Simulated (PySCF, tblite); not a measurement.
**C₇H₉OPS: infrared bands, NMR shifts and electronic excitations in gas and solvents**

Aim: compute the infrared bands, NMR shifts and electronic excitations of C₇H₉OPS (`CSc1ocpc1C1CC1`), and see what a dielectric continuum does where one was used.

Computed with tblite 0.8.0 and PySCF 2.14.0, with density-fitted response routines of our own, on a single molecule, in the gas phase or a continuum. Atoms count from 0, in the outputs and in this text.

### 1 The molecule as given

19 atoms, charge 0, multiplicity 1; geometry from: force field or distance geometry start.

Bonds of the start (Å): C0–S1 1.81, S1–C2 1.81, C2–O3 1.27, O3–C4 1.26, C4–P5 1.81, P5–C6 1.74, C6–C7 1.50, C7–C8 1.53, C8–C9 1.52, C6–C2 1.38, C9–C7 1.51, C0–H10 1.12, C0–H11 1.10, C0–H12 1.11, C4–H13 1.11, C7–H14 1.08, C8–H15 1.11, C8–H16 1.12, C9–H17 1.10, C9–H18 1.12.

### 2 Geometry optimisation with GFN2-xTB

What the job is given:

```
{"job": {"kind": "relax", "xc": "GFN2-xTB", "basis": "xTB"}, "charge": 0, "multiplicity": 1}
C      3.075600    -1.719500    -0.134800
S      1.315300    -1.437100     0.160600
C      0.881200     0.318400     0.096600
O      1.722400     1.236400    -0.159000
C      1.402000     2.456500    -0.195300
P     -0.379900     2.447400     0.131000
C     -0.420800     0.720700     0.297200
C     -1.592400    -0.160200     0.607200
C     -2.359600    -0.684700    -0.604500
C     -2.981700     0.358200     0.306300
H      3.443500    -2.299000     0.744300
H      3.256600    -2.351000    -1.014300
H      3.544300    -0.715300    -0.187700
H      2.115700     3.272600    -0.413800
H     -1.512100    -0.775700     1.494700
H     -2.815900    -1.690800    -0.550200
H     -1.907800    -0.332800    -1.565100
H     -3.000500     1.415500     0.021400
H     -3.795800    -0.050500     0.958000
```

Launch:

```
$ OMP_NUM_THREADS=1 python probes_run.py task.json out
```

One launch serves the whole session: the jobs run in the order shown.

Standard output:

```text
step      E/eV     max force
  0    -797.79468    5.974
  1    -798.45324    1.696
  2    -798.59161    1.271
  3    -798.70142    0.769
  4    -798.75979    0.648
  5    -798.79548    0.508
  6    -798.82017    0.357
  7    -798.83784    0.332
  8    -798.85118    0.249
  9    -798.86063    0.215
 10    -798.86711    0.200
 11    -798.87169    0.181
 12    -798.87597    0.162
 13    -798.88161    0.224
 14    -798.88849    0.227
 15    -798.89445    0.157
 16    -798.89830    0.133
 17    -798.90080    0.111
 18    -798.90330    0.131
 19    -798.90595    0.132
 20    -798.90805    0.101
 21    -798.90968    0.104
 22    -798.91133    0.116
 23    -798.91324    0.147
 24    -798.91515    0.126
 25    -798.91670    0.084
 26    -798.91778    0.064
 27    -798.91853    0.067
 28    -798.91917    0.069
 29    -798.91980    0.059
 30    -798.92043    0.057
 31    -798.92101    0.052
 32    -798.92151    0.051
 33    -798.92205    0.051
 34    -798.92273    0.066
 35    -798.92360    0.077
 36    -798.92450    0.070
 37    -798.92529    0.069
 38    -798.92601    0.060
 39    -798.92673    0.073
 40    -798.92740    0.073
 41    -798.92792    0.064
 42    -798.92839    0.053
 43    -798.92895    0.054
 44    -798.92969    0.068
 45    -798.93061    0.078
 46    -798.93169    0.090
 47    -798.93297    0.082
 48    -798.93448    0.090
 49    -798.93600    0.095
 50    -798.93734    0.088
 51    -798.93873    0.106
 52    -798.94045    0.125
 53    -798.94240    0.111
 54    -798.94396    0.083
 55    -798.94486    0.074
 56    -798.94549    0.079
 57    -798.94636    0.092
 58    -798.94777    0.166
 59    -798.94969    0.177
 60    -798.95221    0.137
 61    -798.95481    0.091
 62    -798.95631    0.101
 63    -798.95899    0.119
 64    -798.96155    0.137
 65    -798.96446    0.193
 66    -798.96789    0.229
 67    -798.97316    0.197
 68    -798.98151    0.309
 69    -798.98627    0.198
 70    -798.99166    0.135
 71    -798.99654    0.231
 72    -799.00098    0.133
 73    -799.00823    0.119
 74    -799.01358    0.132
 75    -799.01681    0.159
 76    -799.01944    0.164
 77    -799.02268    0.121
 78    -799.02501    0.179
 79    -799.02665    0.133
 80    -799.02799    0.095
 81    -799.02889    0.061
 82    -799.02956    0.054
 83    -799.03045    0.054
 84    -799.03090    0.053
 85    -799.03124    0.043
 86    -799.03150    0.035
 87    -799.03172    0.030
 88    -799.03187    0.024
 89    -799.03198    0.024
 90    -799.03209    0.024
 91    -799.03222    0.027
 92    -799.03239    0.031
 93    -799.03256    0.026
 94    -799.03269    0.027
 95    -799.03278    0.029
 96    -799.03287    0.028
 97    -799.03298    0.029
 98    -799.03313    0.029
 99    -799.03329    0.030
100    -799.03348    0.035
101    -799.03373    0.038
102    -799.03407    0.049
103    -799.03448    0.048
104    -799.03490    0.046
105    -799.03529    0.055
106    -799.03571    0.057
107    -799.03623    0.057
108    -799.03693    0.069
109    -799.03776    0.071
110    -799.03856    0.061
111    -799.03926    0.073
112    -799.03990    0.072
113    -799.04042    0.069
114    -799.04092    0.077
115    -799.04149    0.057
116    -799.04248    0.076
117    -799.04304    0.079
118    -799.04408    0.063
119    -799.04498    0.103
120    -799.04549    0.096
121    -799.04617    0.069
122    -799.04668    0.065
123    -799.04736    0.042
124    -799.04772    0.048
125    -799.04820    0.040
126    -799.04860    0.046
127    -799.04903    0.039
128    -799.04944    0.038
129    -799.04988    0.040
130    -799.05012    0.032
131    -799.05034    0.031
132    -799.05056    0.030
133    -799.05078    0.030
134    -799.05093    0.028
135    -799.05107    0.030
136    -799.05121    0.043
137    -799.05136    0.036
138    -799.05151    0.030
139    -799.05169    0.021
140    -799.05176    0.021
141    -799.05190    0.028
142    -799.05203    0.028
143    -799.05219    0.030
144    -799.05232    0.023
145    -799.05242    0.018
146    -799.05250    0.021
147    -799.05257    0.019
148    -799.05265    0.014
149    -799.05272    0.020
150    -799.05280    0.022
151    -799.05286    0.019
152    -799.05292    0.021
153    -799.05298    0.018
154    -799.05306    0.020
155    -799.05315    0.027
156    -799.05327    0.030
157    -799.05342    0.027
158    -799.05360    0.026
159    -799.05378    0.025
160    -799.05393    0.029
161    -799.05406    0.022
162    -799.05419    0.021
163    -799.05429    0.018
164    -799.05435    0.016
165    -799.05439    0.013
166    -799.05443    0.013
167    -799.05447    0.014
168    -799.05452    0.017
169    -799.05456    0.014
170    -799.05460    0.015
171    -799.05464    0.019
172    -799.05470    0.020
173    -799.05479    0.025
174    -799.05492    0.026
175    -799.05507    0.031
176    -799.05522    0.031
177    -799.05535    0.032
178    -799.05545    0.020
179    -799.05552    0.019
180    -799.05558    0.014
181    -799.05562    0.011
182    -799.05563    0.007
```

Relaxation path: (not every step is listed)

```tsv
step	energy from step 0 (eV)	largest force (eV/Å)
0	0.0000	5.9741
1	-0.6586	1.6963
2	-0.7969	1.2712
3	-0.9067	0.7687
4	-0.9651	0.6481
5	-1.0008	0.5076
6	-1.0255	0.3570
7	-1.0432	0.3324
8	-1.0565	0.2489
24	-1.1205	0.1262
40	-1.1327	0.0728
56	-1.1508	0.0791
72	-1.2063	0.1328
88	-1.2372	0.0244
104	-1.2402	0.0459
120	-1.2508	0.0957
136	-1.2565	0.0428
152	-1.2582	0.0211
168	-1.2598	0.0173
177	-1.2607	0.0317
178	-1.2608	0.0201
179	-1.2608	0.0186
180	-1.2609	0.0145
181	-1.2609	0.0114
182	-1.2609	0.0075
```

Close pairs (by a distance rule), those that changed most:

```tsv
bond	before (Å)	after (Å)	change (Å)
C4–P5	1.812	1.705	-0.106
O3–C4	1.262	1.345	+0.083
C2–O3	1.271	1.338	+0.067
S1–C2	1.810	1.756	-0.053
P5–C6	1.735	1.780	+0.045
C9–H18	1.120	1.079	-0.041
C8–H16	1.118	1.081	-0.038
C4–H13	1.106	1.075	-0.031
```

The next job starts from the end point, and lists it.

### 3 Vibrational analysis with GFN2-xTB

What the job is given:

```
{"job": {"kind": "ir", "xc": "GFN2-xTB", "basis": "xTB"}, "charge": 0, "multiplicity": 1}
C      3.233094    -1.391800     0.396110
S      1.432737    -1.598833     0.503317
C      0.909706    -0.003571    -0.012568
O      1.859551     0.886437    -0.322307
C      1.308814     2.054673    -0.696439
P     -0.395100     2.118409    -0.688144
C     -0.381639     0.427596    -0.131826
C     -1.564708    -0.391788     0.157842
C     -2.806699    -0.201816    -0.669327
C     -2.783146     0.265048     0.747318
H      3.662224    -2.340429     0.701642
H      3.512420    -1.162651    -0.627724
H      3.548801    -0.599303     1.067944
H      2.013463     2.822268    -0.961867
H     -1.321705    -1.396428     0.484569
H     -3.391555    -1.073274    -0.920159
H     -2.767414     0.545727    -1.448884
H     -2.727303     1.329207     0.927965
H     -3.351345    -0.280221     1.485078
```

Standard output:

```text
mode    cm-1     km/mol
  1      32.8      4.34
  2      48.8      0.02
  3     112.2      1.03
  4     127.5      1.23
  5     159.0      0.28
  6     179.5      1.07
  7     193.5      0.35
  8     248.2      1.08
  9     357.3      0.06
 10     401.3      3.04
 11     435.5      1.21
 12     489.1      0.33
 13     563.8      0.41
 14     564.6      3.79
 15     676.3      7.17
 16     694.6     14.55
 17     732.2      7.22
 18     799.1      0.30
 19     861.9      9.24
 20     862.2      0.80
 21     940.5      2.55
 22     947.3      0.95
 23     955.7      1.88
 24     956.5     10.58
 25     961.3      6.56
 26    1032.3     31.25
 27    1067.4      0.93
 28    1069.9      4.09
 29    1089.6      0.06
 30    1099.9     20.70
 31    1151.4      0.10
 32    1205.5     15.69
 33    1227.9     50.23
 34    1244.0      7.88
 35    1268.7     43.03
 36    1316.1      1.39
 37    1356.7     34.70
 38    1424.9      0.53
 39    1440.6      6.43
 40    1441.1      8.69
 41    1473.9      3.05
 42    1522.9     65.09
 43    3034.8      2.17
 44    3038.5     28.82
 45    3040.1      4.92
 46    3062.7      2.56
 47    3072.1     11.39
 48    3074.6     13.30
 49    3091.7     14.62
 50    3106.8     63.46
 51    3124.5      1.89
```

Which atoms move in the most intense modes:

```tsv
cm⁻¹	km/mol	atoms
1032	31.2	H16 19 %, H17 19 %, C7 18 %, C9 12 %
1100	20.7	H13 29 %, C4 26 %, C2 20 %, O3 20 %
1228	50.2	C6 38 %, C2 20 %, C7 16 %
1269	43.0	C4 41 %, H13 30 %
1357	34.7	C7 35 %, C2 12 %
1523	65.1	C6 49 %, C2 33 %, C7 12 %
3038	28.8	H14 89 %
3107	63.5	H15 37 %, H18 35 %
```

### 4 Relaxing the molecule at PBE0-D3(BJ)/def2-SVP

What the job is given:

```
{"job": {"xc": "PBE0", "basis": "def2-SVP", "d3": "d3bj", "grid": 1, "shake": 0.01, "kind": "geom"}, "charge": 0, "multiplicity": 1}
C      3.253500    -1.417360     0.400290
S      1.427060    -1.603360     0.501160
C      0.889510    -0.005890    -0.021220
O      1.892780     0.888690    -0.325830
C      1.306000     2.047990    -0.706990
P     -0.399010     2.123230    -0.690530
C     -0.372060     0.425600    -0.131580
C     -1.549250    -0.386340     0.152790
C     -2.808530    -0.196410    -0.649980
C     -2.785840     0.262610     0.757340
H      3.653360    -2.343350     0.710470
H      3.518220    -1.161740    -0.621020
H      3.520520    -0.589090     1.058350
H      1.996780     2.825030    -0.954860
H     -1.326150    -1.407190     0.484830
H     -3.392080    -1.059220    -0.912680
H     -2.765480     0.556840    -1.450940
H     -2.736560     1.335050     0.933790
H     -3.353490    -0.288050     1.487370
```

Standard output:

```text
step   0  E = -1085.73385846  max force = 0.045917
step   1  E = -1085.73863575  max force = 0.012807
step   2  E = -1085.74042883  max force = 0.006240
step   3  E = -1085.74091342  max force = 0.001512
step   4  E = -1085.74119682  max force = 0.001956
step   5  E = -1085.74190764  max force = 0.005915
step   6  E = -1085.74205554  max force = 0.007100
step   7  E = -1085.74267427  max force = 0.003083
step   8  E = -1085.74277253  max force = 0.001289
step   9  E = -1085.74281192  max force = 0.000869
step  10  E = -1085.74282829  max force = 0.000611
step  11  E = -1085.74284598  max force = 0.000621
step  12  E = -1085.74285973  max force = 0.000512
step  13  E = -1085.74287124  max force = 0.000395
optimisation converged
```

Wall time 5.2 min (1 thread of Arm Neoverse V1, shared host); peak memory 0.88 GiB.

Along the way:

```tsv
step	energy from step 0 (eV)	largest force component (eV/Å)
0	0.0000	2.3611
1	-0.1300	0.6586
2	-0.1788	0.3209
3	-0.1920	0.0778
4	-0.1997	0.1006
5	-0.2190	0.3042
6	-0.2231	0.3651
7	-0.2399	0.1585
8	-0.2426	0.0663
9	-0.2436	0.0447
10	-0.2441	0.0314
11	-0.2446	0.0319
12	-0.2449	0.0263
13	-0.2453	0.0203
```

Distances of close pairs at the start and the end, largest changes first:

```tsv
bond	before (Å)	after (Å)	change (Å)
C0–H10	1.055	1.099	+0.043
C2–C6	1.338	1.369	+0.031
C0–S1	1.839	1.814	-0.024
C4–H13	1.069	1.091	+0.022
C2–O3	1.378	1.357	-0.021
C8–H15	1.074	1.093	+0.019
O3–C4	1.354	1.336	-0.019
S1–C2	1.765	1.746	-0.018
```

The final coordinates are the input of the step that follows.

```tsv
at the end point	value
point group (found at 0.08 Å tolerance)	C1
rotational constants (GHz, main isotopes)	1.356, 0.816, 0.561
dipole moment (D)	1.55
```

### 5 Nuclear shieldings: PBE0/pcSseg-1

What the job is given:

```
{"job": {"kind": "nmr", "xc": "PBE0", "basis": "pcSseg-1"}, "charge": 0, "multiplicity": 1}
C      2.882923    -1.614228     0.155818
S      1.427001    -1.612887    -0.926844
C      0.896997     0.040615    -0.739802
O      1.749662     1.000924    -1.179004
C      1.234527     2.224617    -1.034306
P     -0.338512     2.303582    -0.375939
C     -0.295637     0.510383    -0.259975
C     -1.369585    -0.342379     0.282494
C     -2.812075    -0.083826    -0.081833
C     -2.336328     0.193822     1.305327
H      3.319500    -2.620082     0.087141
H      3.620319    -0.877542    -0.190323
H      2.599285    -1.408448     1.197140
H      1.898863     3.025206    -1.362373
H     -1.077316    -1.392585     0.381563
H     -3.452807    -0.952576    -0.253791
H     -3.014822     0.767321    -0.738326
H     -2.215287     1.238395     1.608562
H     -2.643930    -0.475290     2.113014
```

With the program's defaults for keys left out, this is: GIAO PBE0/pcSseg-1 NMR shielding, non-relativistic, gas phase.

Standard output:

```text
coarse grid: 17520 points
cycle   1  E = -1086.0043066847  dE =  1.712e+00  |g| = 4.634e-01  |ddm| = 4.358e+00
cycle   2  E = -1085.9772985598  dE =  2.701e-02  |g| = 6.065e-01  |ddm| = 8.166e-01
cycle   3  E = -1086.0526379525  dE = -7.534e-02  |g| = 7.817e-02  |ddm| = 4.861e-01
cycle   4  E = -1086.0538321524  dE = -1.194e-03  |g| = 2.674e-02  |ddm| = 9.092e-02
cycle   5  E = -1086.0539811094  dE = -1.490e-04  |g| = 7.538e-03  |ddm| = 2.812e-02
cycle   6  E = -1086.0539940192  dE = -1.291e-05  |g| = 2.353e-03  |ddm| = 1.049e-02
cycle   7  E = -1086.0539949175  dE = -8.982e-07  |g| = 1.332e-03  |ddm| = 4.019e-03
final grid: 161688 points
cycle   8  E = -1086.1281061676  dE = -3.261e-05  |g| = 1.291e-02  |ddm| = 4.235e-02
cycle   9  E = -1086.1280665393  dE =  3.963e-05  |g| = 1.838e-02  |ddm| = 2.744e-02
cycle  10  E = -1086.1281440868  dE = -7.755e-05  |g| = 1.638e-03  |ddm| = 1.755e-02
cycle  11  E = -1086.1281447548  dE = -6.680e-07  |g| = 3.639e-04  |ddm| = 1.909e-03
cycle  12  E = -1086.1281447775  dE = -2.275e-08  |g| = 2.323e-04  |ddm| = 6.190e-04
cycle  13  E = -1086.1281447898  dE = -1.225e-08  |g| = 5.152e-05  |ddm| = 2.574e-04
cycle  14  E = -1086.1281447904  dE = -6.012e-10  |g| = 1.856e-05  |ddm| = 8.144e-05
converged SCF energy = -1086.1281447904

GIAO shielding tensors (ppm)
atom      isotropic    diamagn.    paramagn.     s11        s22        s33       span
  0 C      162.013     250.478     -88.465    144.173    155.731    186.135     41.962
  1 S      553.532    1058.087    -504.556    373.768    523.679    763.148    389.379
  2 C       28.962     261.987    -233.025    -46.707     58.221     75.370    122.077
  3 O      -37.808     401.967    -439.775   -235.645    -69.213    191.434    427.079
  4 C       -5.004     261.936    -266.940   -150.723     31.071    104.640    255.363
  5 P      186.072     968.924    -782.852    -12.408    122.756    447.869    460.276
  6 C       24.032     264.921    -240.889    -57.109     -1.046    130.251    187.359
  7 C      170.889     240.431     -69.542    134.596    158.644    219.428     84.833
  8 C      168.357     255.965     -87.608    129.183    171.784    204.105     74.921
  9 C      169.162     254.088     -84.926    132.148    171.099    204.239     72.091
 10 H       29.433      28.249       1.184     24.822     25.689     37.789     12.967
 11 H       28.492      29.380      -0.887     22.568     27.530     35.380     12.812
 12 H       29.064      31.006      -1.942     23.617     27.947     35.628     12.012
 13 H       22.614      29.977      -7.362     20.301     22.158     25.384      5.083
 14 H       29.018      31.509      -2.491     20.187     29.408     37.459     17.273
 15 H       30.124      30.193      -0.070     24.183     26.087     40.101     15.918
 16 H       30.696      31.190      -0.494     24.651     29.587     37.850     13.200
 17 H       30.455      31.115      -0.660     24.101     29.381     37.882     13.781
 18 H       30.091      30.021       0.069     24.091     26.157     40.024     15.933
```

It took 47 s on 1 thread of Arm Neoverse V1, shared host; peak memory 1.1 GiB.

The references, computed at this level on geometries of the same kind, shield at (ppm): 1H TMS 31.27, 13C TMS 184.4, 17O H2O 334.6, 31P H3PO4 310.1, 33S CS2 496. Their shielding less the atom's gives the shift. The references are single molecules in the gas phase, so shifts against H2O, NH3, PH3, H3PO4 or CFCl3 are not on the usual liquid scales and can be off by tens of ppm. Atoms listed in one row are averaged.

```tsv
atoms	environment	σ (ppm)	δ (ppm)	δ scaled to CDCl3
C4	aromatic CH next to the ring oxygen	-5.0	189.4	183.4
C6	substituted aromatic carbon	24.0	160.4	155.2
C2	aromatic carbon bearing sulfur	29.0	155.4	146.9
C0	methyl carbon bonded to S	162.0	22.4	17.7
C8, C9	three-membered-ring carbon	168.8	15.6	14.7
C7	three-membered-ring carbon	170.9	13.5	12.6
H13	hydrogen on an aromatic CH next to the ring oxygen	22.61	8.65	8.42
H10, H11, H12	hydrogen on a methyl carbon bonded to S	29.00	2.27	2.37
H14	hydrogen on a three-membered-ring carbon	29.02	2.25	2.35
H15, H18	hydrogen on a three-membered-ring carbon	30.11	1.16	1.32
H16, H17	hydrogen on a three-membered-ring carbon	30.58	0.69	0.87
S1	sulfide sulfur	554	-58	–
O3	aromatic ring oxygen	-37.8	372.4	–
P5	phosphorus bonded to 2 C, in a 5-membered ring	186.1	124.1	–
```

The scaled column applies a straight-line fit of computed shieldings to shifts measured in CDCl3, with any fitted terms for Cl, Br or S neighbours (root-mean-square error 0.21 ppm for H, 2.0 ppm for C).

The run also stored atomic charges by several schemes (e):

```tsv
atoms	Mulliken	IAO	Hirshfeld	ESP fit
C0	-0.39	-0.50	-0.12	-0.30
S1	0.07	0.16	0.03	-0.18
C2	0.18	0.01	0.02	0.23
O3	-0.35	-0.21	-0.06	-0.18
C4	-0.13	-0.20	-0.04	-0.07
P5	0.38	0.26	0.05	-0.12
C6	-0.46	-0.23	-0.08	-0.05
C7	-0.23	-0.13	-0.05	-0.03
C8, C9	-0.19	-0.28	-0.09	-0.30
```

Mayer bond orders: C0–S1 0.97, S1–C2 1.07, C2–O3 0.98, O3–C4 1.10, C4–P5 1.54, P5–C6 1.12, C6–C7 1.04, C7–C8 0.93, C8–C9 0.97, C6–C2 1.52, C9–C7 0.94.

Ring of atoms C2, O3, C4, P5, C6: NICS(0) -10.6, NICS(1) -10.2, NICS(1)zz -21.9 ppm (means of both faces).

Ring of atoms C7, C8, C9: NICS(0) -41.7, NICS(1) -7.4, NICS(1)zz -23.2 ppm (means of both faces).

In rings of three or four atoms NICS is ruled by the nearby σ bonds, so it says little on aromaticity.

(Part 1 of 2 ends here.)
